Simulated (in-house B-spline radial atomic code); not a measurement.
**Cs³⁵⁺: excited configurations in jj coupling**

Aim: the energies of several excited configurations of Cs³⁵⁺ above a reference configuration, each from its own self-consistent run.

The numbers are computed with in-house B-spline radial atomic code version 1 (Dirac-Hartree-Fock, average of configuration, Fermi nucleus, basis-set limit), except any that are marked as measured or tabulated.

### 1 The system

| Item | Value |
| --- | --- |
| element | caesium (Z = 55) |
| charge | +35 |
| electrons | 20 |
| configuration | 1s2 2s2 2p6 3s2 3p6 3d-2 |
| Hamiltonian | Dirac-Coulomb |
| nucleus | Fermi, rms radius 4.804 fm |

In configurations, a minus sign after the shell means j = l − 1/2 and a plus sign j = l + 1/2; the count of electrons follows.

Input settings:

```ini
Z = 55
electrons = 20.0
configuration = 1s2 2s2 2p6 3s2 3p6 3d-2
hamiltonian = dirac
method = hf
spin_polarised = False
nucleus = fermi
rms_radius = 4.8041
mass_number = 133
atomic_mass = 132.905451958
speed_of_light = 137.035999084
```

This reference run was done before. Its total energy is -6865.886344 hartree, and its levels are (the highest eight at most):

```
orbital  occupation  energy (eV)  <r> (bohr)
  1s1/2           2     -37996.7     0.02610
  2s1/2           2     -7533.98      0.1105
  2p1/2           2     -7194.92     0.09324
  2p3/2           4     -6828.25     0.09878
  3s1/2           2     -2735.94      0.2774
  3p1/2           2     -2602.35      0.2651
  3p3/2           4     -2508.32      0.2746
  3d3/2           2     -2328.42      0.2398
```

### 2 Run with 1s2 2s2 2p6 3s2 3p-1 3p+4 3d-2 3d+1

Changes to the settings of step 1:

```diff
@@ -2,3 +2,3 @@
 electrons = 20.0
-configuration = 1s2 2s2 2p6 3s2 3p6 3d-2
+configuration = 1s2 2s2 2p6 3s2 3p-1 3p+4 3d-2 3d+1
 hamiltonian = dirac
```

Main fields of the result record, rounded:

```text
{
  "status": "converged",
  "scf [iteration, energy, orbital gradient]": [
    [1, -6817.41461348, 6.79],
    [2, -6854.47137353, 0.529],
    [3, -6854.78022686, 0.238],
    [4, -6854.84275286, 0.107],
    [5, -6854.85844745, 0.011],
    [6, -6854.85860946, 5.71e-05],
    [7, -6854.85860947, 8.57e-07],
    [8, -6854.85860947, 2.95e-08]
  ],
  "energy [hartree]": {"total": -6854.85860947, "kinetic": 7346.51313124, "nuclear": -15258.7588194, "coulomb": 1180.70672542, "exact_exchange": -123.319646723},
  "breit [hartree]": {"gaunt": 6.269555, "retardation": -0.6184508, "frequency_dependence": -0.07133786},
  "qed [hartree]": {"self_energy": 4.684486, "uehling": -0.6600682, "wichmann_kroll": 0.0161249},
  "recoil [hartree]": 0.02043402,
  "total_with_corrections [hartree]": -6845.21786593,
  "orbitals [hartree, bohr; first row names the columns]": [
    ["name", "occ", "eps", "<r>"],
    ["1s1/2", 2.0, -1396.655, 0.026099],
    ["2s1/2", 2.0, -276.64964, 0.11052],
    ["2p1/2", 2.0, -264.03634, 0.093339],
    ["2p3/2", 4.0, -250.82649, 0.098782],
    ["3s1/2", 2.0, -100.22813, 0.27773],
    ["3p1/2", 1.0, -95.616859, 0.26515],
    ["3p3/2", 4.0, -92.125672, 0.27476],
    ["3d3/2", 2.0, -85.143942, 0.24014],
    ["3d5/2", 1.0, -84.619864, 0.24316]
  ],
  "sum_r [bohr^k]": {"-1": 277.437, "1": 3.498123, "2": 0.9070293},
  "energy_minus_base [hartree]": 11.0277343,
  "energy_minus_base_with_corrections [hartree]": 10.9350983
}
```

Wall time 0.35 s (1 thread, shared host).

energy_minus_base is the energy less that of the reference run.

Radial density 4πr²n(r) and radial functions P(r) = rR(r):

```
r (bohr)      4πr²n    3p3/2   3d5/2
 0.00165      5.289   0.0062  0.0000
 0.00231      9.111   0.0118  0.0001
 0.00323      15.22   0.0222  0.0002
 0.00451      24.37   0.0412  0.0006
 0.00631      37.00   0.0756  0.0016
 0.00883      52.01   0.1362  0.0040
  0.0124      65.90   0.2397  0.0104
  0.0173      72.66   0.4012  0.0256
  0.0242      69.38   0.6364  0.0616
  0.0338      62.89   0.9267  0.1412
  0.0473      68.28   1.1891  0.3056
  0.0662      85.22   1.2277  0.6084
  0.0927      83.57   0.7773  1.0835
   0.130      54.33  -0.2793  1.6614
   0.181      42.32  -1.5180  2.0692
   0.254      45.16  -2.1245  1.9654
   0.355      22.97  -1.6047  1.2849
   0.497      3.454  -0.6397  0.4987
   0.695     0.1055  -0.1139  0.0939
   0.972  0.0003730  -0.0068  0.0064
```

On the record's full grid the radial density has clear maxima near r = 0.017, 0.078, 0.21 bohr.

X-ray form factor of the spherical density:

```
sinθ/λ (1/Å)  f (electrons)
           0         20.000
         0.1         19.933
         0.2         19.735
         0.3         19.412
         0.4         18.973
         0.6         17.800
         0.8         16.343
           1         14.742
         1.4         11.613
         1.8          9.107
         2.5          6.525
           4          4.198
           6          2.231
```

### 3 Run with 1s2 2s2 2p6 3s2 3p-2 3p+3 3d+2 4s1

Changes to the settings of step 2:

```diff
@@ -2,3 +2,3 @@
 electrons = 20.0
-configuration = 1s2 2s2 2p6 3s2 3p-1 3p+4 3d-2 3d+1
+configuration = 1s2 2s2 2p6 3s2 3p-2 3p+3 3d+2 4s1
 hamiltonian = dirac
```

From the record:

```text
{
  "status": "converged",
  "scf [iteration, energy, orbital gradient]": [
    [1, -6786.58867699, 7.33],
    [2, -6822.58452348, 0.467],
    [3, -6822.83698893, 0.211],
    [4, -6822.88901136, 0.0957],
    [5, -6822.90238985, 0.00962],
    [6, -6822.90250578, 3.95e-05],
    [7, -6822.90250578, 4.63e-07]
  ],
  "energy [hartree]": {"total": -6822.90250578, "kinetic": 7322.43345238, "nuclear": -15171.3952146, "coulomb": 1147.80590398, "exact_exchange": -121.746647583},
  "breit [hartree]": {"gaunt": 6.259058, "retardation": -0.6134921, "frequency_dependence": -0.06816112},
  "qed [hartree]": {"self_energy": 4.706838, "uehling": -0.6635479, "wichmann_kroll": 0.01620973},
  "recoil [hartree]": 0.02051862,
  "total_with_corrections [hartree]": -6813.24508194,
  "orbitals [hartree, bohr; first row names the columns]": [
    ["name", "occ", "eps", "<r>"],
    ["1s1/2", 2.0, -1398.5779, 0.0261],
    ["2s1/2", 2.0, -278.68907, 0.11043],
    ["2p1/2", 2.0, -266.00173, 0.093014],
    ["2p3/2", 4.0, -252.89353, 0.098873],
    ["3s1/2", 2.0, -101.44936, 0.27618],
    ["3p1/2", 2.0, -96.292539, 0.26415],
    ["3p3/2", 3.0, -93.509885, 0.27277],
    ["3d5/2", 2.0, -85.974215, 0.24099],
    ["4s1/2", 1.0, -50.769857, 0.53598]
  ],
  "sum_r [bohr^k]": {"-1": 275.8486, "1": 3.771543, "2": 1.148899},
  "energy_minus_base [hartree]": 42.983838,
  "energy_minus_base_with_corrections [hartree]": 42.9078823
}
```

Wall time 0.27 s (1 thread, shared host).

### 4 Configuration 1s2 2s2 2p6 3s2 3p6 3d-1 7f+1

Changes to the settings of step 3:

```diff
@@ -2,3 +2,3 @@
 electrons = 20.0
-configuration = 1s2 2s2 2p6 3s2 3p-2 3p+3 3d+2 4s1
+configuration = 1s2 2s2 2p6 3s2 3p6 3d-1 7f+1
 hamiltonian = dirac
```

From the record:

```text
{
  "status": "converged",
  "scf [iteration, energy, orbital gradient]": [
    [1, -6758.88325283, 6.78],
    [2, -6793.7049903, 0.347],
    [3, -6793.86168318, 0.161],
    [4, -6793.89523357, 0.075],
    [5, -6793.90435768, 0.0053],
    [6, -6793.90440692, 4.43e-05],
    [7, -6793.90440692, 6.84e-07],
    [8, -6793.90440692, 3.32e-08]
  ],
  "energy [hartree]": {"total": -6793.90440692, "kinetic": 7293.28417171, "nuclear": -15082.8725662, "coulomb": 1119.76564521, "exact_exchange": -124.081657604},
  "breit [hartree]": {"gaunt": 6.312731, "retardation": -0.6180709, "frequency_dependence": -0.07116229},
  "qed [hartree]": {"self_energy": 4.689104, "uehling": -0.6607802, "wichmann_kroll": 0.01614382},
  "recoil [hartree]": 0.0205034,
  "total_with_corrections [hartree]": -6784.21593865,
  "orbitals [hartree, bohr; first row names the columns]": [
    ["name", "occ", "eps", "<r>"],
    ["1s1/2", 2.0, -1400.1129, 0.026103],
    ["2s1/2", 2.0, -280.44777, 0.11042],
    ["2p1/2", 2.0, -267.94919, 0.093086],
    ["2p3/2", 4.0, -254.59431, 0.098665],
    ["3s1/2", 2.0, -103.02395, 0.27556],
    ["3p1/2", 2.0, -98.022077, 0.26322],
    ["3p3/2", 4.0, -94.713773, 0.27239],
    ["3d3/2", 1.0, -88.361299, 0.23736],
    ["7f7/2", 1.0, -13.515012, 1.8293]
  ],
  "sum_r [bohr^k]": {"-1": 274.2391, "1": 5.087622, "2": 4.62311},
  "energy_minus_base [hartree]": 71.9819368,
  "energy_minus_base_with_corrections [hartree]": 71.9370256
}
```

Wall time 0.39 s (1 thread, shared host).

### 5 Run with 1s2 2s2 2p6 3s2 3p-1 3p+4 3d-1 3d+1 5d+1

Changes to the settings of step 4:

```diff
@@ -2,3 +2,3 @@
 electrons = 20.0
-configuration = 1s2 2s2 2p6 3s2 3p6 3d-1 7f+1
+configuration = 1s2 2s2 2p6 3s2 3p-1 3p+4 3d-1 3d+1 5d+1
 hamiltonian = dirac
```

From the record:

```text
{
  "status": "converged",
  "scf [iteration, energy, orbital gradient]": [
    [1, -6760.86833244, 6.84],
    [2, -6797.46656828, 1.27],
    [3, -6797.68940585, 0.399],
    [4, -6797.73478632, 0.107],
    [5, -6797.74891181, 0.0881],
    [6, -6797.74890544, 0.00704],
    [7, -6797.7488646, 0.00889],
    [8, -6797.74886843, 0.000604],
    [9, -6797.74886854, 0.000153],
    [10, -6797.74886855, 6.16e-05],
    [11, -6797.74886855, 2.66e-06],
    [12, -6797.74886855, 2.04e-07]
  ],
  "energy [hartree]": {"total": -6797.74886855, "kinetic": 7288.59507966, "nuclear": -15097.6162352, "coulomb": 1131.67722554, "exact_exchange": -120.404938527},
  "breit [hartree]": {"gaunt": 6.218942, "retardation": -0.6119863, "frequency_dependence": -0.07170087},
  "qed [hartree]": {"self_energy": 4.688522, "uehling": -0.6604208, "wichmann_kroll": 0.01613351},
  "recoil [hartree]": 0.02043527,
  "total_with_corrections [hartree]": -6788.14894396,
  "orbitals [hartree, bohr; first row names the columns]": [
    ["name", "occ", "eps", "<r>"],
    ["1s1/2", 2.0, -1399.6318, 0.026099],
    ["2s1/2", 2.0, -279.48272, 0.11042],
    ["2p1/2", 2.0, -266.80993, 0.093199],
    ["2p3/2", 4.0, -253.74024, 0.098684],
    ["3s1/2", 2.0, -102.07353, 0.27608],
    ["3p1/2", 1.0, -97.363851, 0.26347],
    ["3p3/2", 4.0, -94.024565, 0.27275],
    ["3d3/2", 1.0, -87.275574, 0.23786],
    ["3d5/2", 1.0, -85.726445, 0.24352],
    ["5d5/2", 1.0, -29.05546, 0.88181]
  ],
  "sum_r [bohr^k]": {"-1": 274.5071, "1": 4.12398, "2": 1.716097},
  "energy_minus_base [hartree]": 68.1374752,
  "energy_minus_base_with_corrections [hartree]": 68.0040203
}
```

It took 0.53 s on 1 thread, shared host.

### 6 1s2 2s2 2p6 3s2 3p-1 3p+4 3d-1 3d+1 5s1

Changes to the settings of step 5:

```diff
@@ -2,3 +2,3 @@
 electrons = 20.0
-configuration = 1s2 2s2 2p6 3s2 3p-1 3p+4 3d-1 3d+1 5d+1
+configuration = 1s2 2s2 2p6 3s2 3p-1 3p+4 3d-1 3d+1 5s1
 hamiltonian = dirac
```

From the record:

```text
{
  "status": "converged",
  "scf [iteration, energy, orbital gradient]": [
    [1, -6763.99189686, 6.86],
    [2, -6800.3680506, 0.504],
    [3, -6800.61790437, 0.229],
    [4, -6800.66952594, 0.104],
    [5, -6800.68284108, 0.00954],
    [6, -6800.68295461, 3.23e-05],
    [7, -6800.68295461, 6.5e-07],
    [8, -6800.68295461, 2.44e-08]
  ],
  "energy [hartree]": {"total": -6800.68295461, "kinetic": 7293.11513497, "nuclear": -15104.6607973, "coulomb": 1131.33860968, "exact_exchange": -120.475901919},
  "breit [hartree]": {"gaunt": 6.226081, "retardation": -0.6118427, "frequency_dependence": -0.07159219},
  "qed [hartree]": {"self_energy": 4.698754, "uehling": -0.6617765, "wichmann_kroll": 0.01616616},
  "recoil [hartree]": 0.02049276,
  "total_with_corrections [hartree]": -6791.06667209,
  "orbitals [hartree, bohr; first row names the columns]": [
    ["name", "occ", "eps", "<r>"],
    ["1s1/2", 2.0, -1399.6172, 0.026099],
    ["2s1/2", 2.0, -279.52993, 0.11041],
    ["2p1/2", 2.0, -266.84894, 0.0932],
    ["2p3/2", 4.0, -253.76678, 0.098682],
    ["3s1/2", 2.0, -102.10688, 0.27596],
    ["3p1/2", 1.0, -97.385413, 0.26341],
    ["3p3/2", 4.0, -94.04094, 0.27268],
    ["3d3/2", 1.0, -87.300699, 0.2378],
    ["3d5/2", 1.0, -86.802941, 0.24074],
    ["5s1/2", 1.0, -30.894361, 0.87699]
  ],
  "sum_r [bohr^k]": {"-1": 274.6352, "1": 4.115735, "2": 1.688732},
  "energy_minus_base [hartree]": 65.2033891,
  "energy_minus_base_with_corrections [hartree]": 65.0862922
}
```

Run time: 0.38 s. Hardware: 1 thread, shared host.

### 7 Run with 1s2 2s2 2p6 3s2 3p6 3d-1 3d+1

Changes to the settings of step 6:

```diff
@@ -2,3 +2,3 @@
 electrons = 20.0
-configuration = 1s2 2s2 2p6 3s2 3p-1 3p+4 3d-1 3d+1 5s1
+configuration = 1s2 2s2 2p6 3s2 3p6 3d-1 3d+1
 hamiltonian = dirac
```

From the record:

```text
{
  "status": "converged",
  "scf [iteration, energy, orbital gradient]": [
    [1, -6829.60106024, 6.74],
    [2, -6864.86688957, 0.355],
    [3, -6865.1000785, 0.161],
    [4, -6865.14836559, 0.0741],
    [5, -6865.16089086, 0.00645],
    [6, -6865.16099239, 4.72e-05],
    [7, -6865.1609924, 7.74e-07],
    [8, -6865.1609924, 3.62e-08]
  ],
  "energy [hartree]": {"total": -6865.1609924, "kinetic": 7363.91172166, "nuclear": -15283.1263748, "coulomb": 1180.08739579, "exact_exchange": -126.033734998},
  "breit [hartree]": {"gaunt": 6.342849, "retardation": -0.6263983, "frequency_dependence": -0.07113518},
  "qed [hartree]": {"self_energy": 4.686835, "uehling": -0.660388, "wichmann_kroll": 0.01613422},
  "recoil [hartree]": 0.02050134,
  "total_with_corrections [hartree]": -6855.4525934,
  "orbitals [hartree, bohr; first row names the columns]": [
    ["name", "occ", "eps", "<r>"],
    ["1s1/2", 2.0, -1396.4177, 0.026103],
    ["2s1/2", 2.0, -276.91599, 0.11054],
    ["2p1/2", 2.0, -264.3039, 0.093171],
    ["2p3/2", 4.0, -251.06902, 0.09881],
    ["3s1/2", 2.0, -100.55909, 0.27735],
    ["3p1/2", 2.0, -95.427924, 0.26527],
    ["3p3/2", 4.0, -92.299423, 0.27445],
    ["3d3/2", 1.0, -85.544359, 0.23983],
    ["3d5/2", 1.0, -84.839922, 0.24268]
  ],
  "sum_r [bohr^k]": {"-1": 277.88, "1": 3.5204, "2": 0.9197359},
  "energy_minus_base [hartree]": 0.725351341,
  "energy_minus_base_with_corrections [hartree]": 0.700370851
}
```

Wall time 0.33 s (1 thread, shared host).

### 8 1s2 2s2 2p6 3s2 3p6 3d+2

Changes to the settings of step 7:

```diff
@@ -2,3 +2,3 @@
 electrons = 20.0
-configuration = 1s2 2s2 2p6 3s2 3p6 3d-1 3d+1
+configuration = 1s2 2s2 2p6 3s2 3p6 3d+2
 hamiltonian = dirac
```

From the record:

```text
{
  "status": "converged",
  "scf [iteration, energy, orbital gradient]": [
    [1, -6829.01424471, 6.74],
    [2, -6864.22821373, 0.355],
    [3, -6864.44654481, 0.161],
    [4, -6864.49205125, 0.0735],
    [5, -6864.5039731, 0.00623],
    [6, -6864.5040622, 5.04e-05],
    [7, -6864.50406221, 7.19e-07],
    [8, -6864.50406221, 3.37e-08]
  ],
  "energy [hartree]": {"total": -6864.50406221, "kinetic": 7361.88531087, "nuclear": -15279.7678796, "coulomb": 1180.17988007, "exact_exchange": -126.801373554},
  "breit [hartree]": {"gaunt": 6.323779, "retardation": -0.6263441, "frequency_dependence": -0.0714674},
  "qed [hartree]": {"self_energy": 4.688788, "uehling": -0.6604, "wichmann_kroll": 0.01613451},
  "recoil [hartree]": 0.0205035,
  "total_with_corrections [hartree]": -6854.81306887,
  "orbitals [hartree, bohr; first row names the columns]": [
    ["name", "occ", "eps", "<r>"],
    ["1s1/2", 2.0, -1396.4801, 0.026103],
    ["2s1/2", 2.0, -276.96179, 0.11053],
    ["2p1/2", 2.0, -264.1981, 0.093102],
    ["2p3/2", 4.0, -251.20307, 0.098839],
    ["3s1/2", 2.0, -100.5735, 0.27732],
    ["3p1/2", 2.0, -95.220584, 0.26546],
    ["3p3/2", 4.0, -92.418997, 0.27429],
    ["3d5/2", 2.0, -84.884592, 0.24261]
  ],
  "sum_r [bohr^k]": {"-1": 277.819, "1": 3.522767, "2": 0.9209223},
  "energy_minus_base [hartree]": 1.38228153,
  "energy_minus_base_with_corrections [hartree]": 1.33989538
}
```

Run time: 0.25 s. Hardware: 1 thread, shared host.

### 9 The excitation energies

| net move | configuration | energy above the reference (eV) | with Breit, QED, recoil (eV) | largest <r> (bohr) |
| --- | --- | --- | --- | --- |
| 3d3/2 → 3d5/2 | 1s2 2s2 2p6 3s2 3p6 3d-1 3d+1 | 19.738 | 19.058 | 0.277 |
| 2×3d3/2 → 2×3d5/2 | 1s2 2s2 2p6 3s2 3p6 3d+2 | 37.614 | 36.460 | 0.277 |
| 3p1/2 → 3d5/2 | 1s2 2s2 2p6 3s2 3p-1 3p+4 3d-2 3d+1 | 300.08 | 297.56 | 0.278 |
| 2×3d3/2, 3p3/2 → 2×3d5/2, 4s | 1s2 2s2 2p6 3s2 3p-2 3p+3 3d+2 4s1 | 1169.65 | 1167.58 | 0.536 |
| 3d3/2, 3p1/2 → 3d5/2, 5s | 1s2 2s2 2p6 3s2 3p-1 3p+4 3d-1 3d+1 5s1 | 1774.27 | 1771.09 | 0.877 |
| 3d3/2, 3p1/2 → 3d5/2, 5d5/2 | 1s2 2s2 2p6 3s2 3p-1 3p+4 3d-1 3d+1 5d+1 | 1854.12 | 1850.48 | 0.882 |
| 3d3/2 → 7f7/2 | 1s2 2s2 2p6 3s2 3p6 3d-1 7f+1 | 1958.73 | 1957.51 | 1.83 |

What this shows: The lowest of them is 3d3/2 → 3d5/2 at 19.738 eV and the highest 3d3/2 → 7f7/2 at 1958.73 eV. Two partly filled shells share a symmetry and can mix in the average, which may lower the energy, for: 3d3/2, 3p1/2 → 3d5/2, 5d5/2. These are averages over configurations, without correlation, not spectroscopic levels.
